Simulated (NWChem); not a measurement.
Total energies of trans-dichloroethylene (C2H2Cl2)

SMILES: Cl/C=C/Cl
```xyz
6

Cl    -2.1351    -0.3540     0.0000
C     -0.5566     0.3678     0.0000
C      0.5566    -0.3678     0.0000
Cl     2.1351     0.3540     0.0000
H     -0.5510     1.4596     0.0000
H      0.5510    -1.4596     0.0000
```
Charge 0, spin multiplicity 1.

Everything below was run with NWChem. All single points use one geometry, from B3LYP/def2-SVP, a minimum by its harmonic frequencies.

Basis set: STO-3G (30 functions).

```json
[
 {"method": "RHF", "total energy (Ha)": "-985.07496"},
 {"method": "MP2", "total energy (Ha)": "-985.21370"},
 {"method": "B2PLYP", "total energy (Ha)": "-986.34705"},
 {"method": "PBE", "total energy (Ha)": "-986.30025"},
 {"method": "B3LYP", "total energy (Ha)": "-986.78979"},
 {"method": "M06-2X", "total energy (Ha)": "-986.84032"},
 {"method": "CCSD(T)", "total energy (Ha)": "-985.25049"}
]
```

Total energies of different functionals aren't comparable as a measure of quality: only differences taken within one method are. 

The correlated methods keep 12 core orbitals frozen. B3LYP has NWChem's definition, with VWN1-RPA local correlation. Coupled-cluster values serve here as a point of comparison, not as the truth.
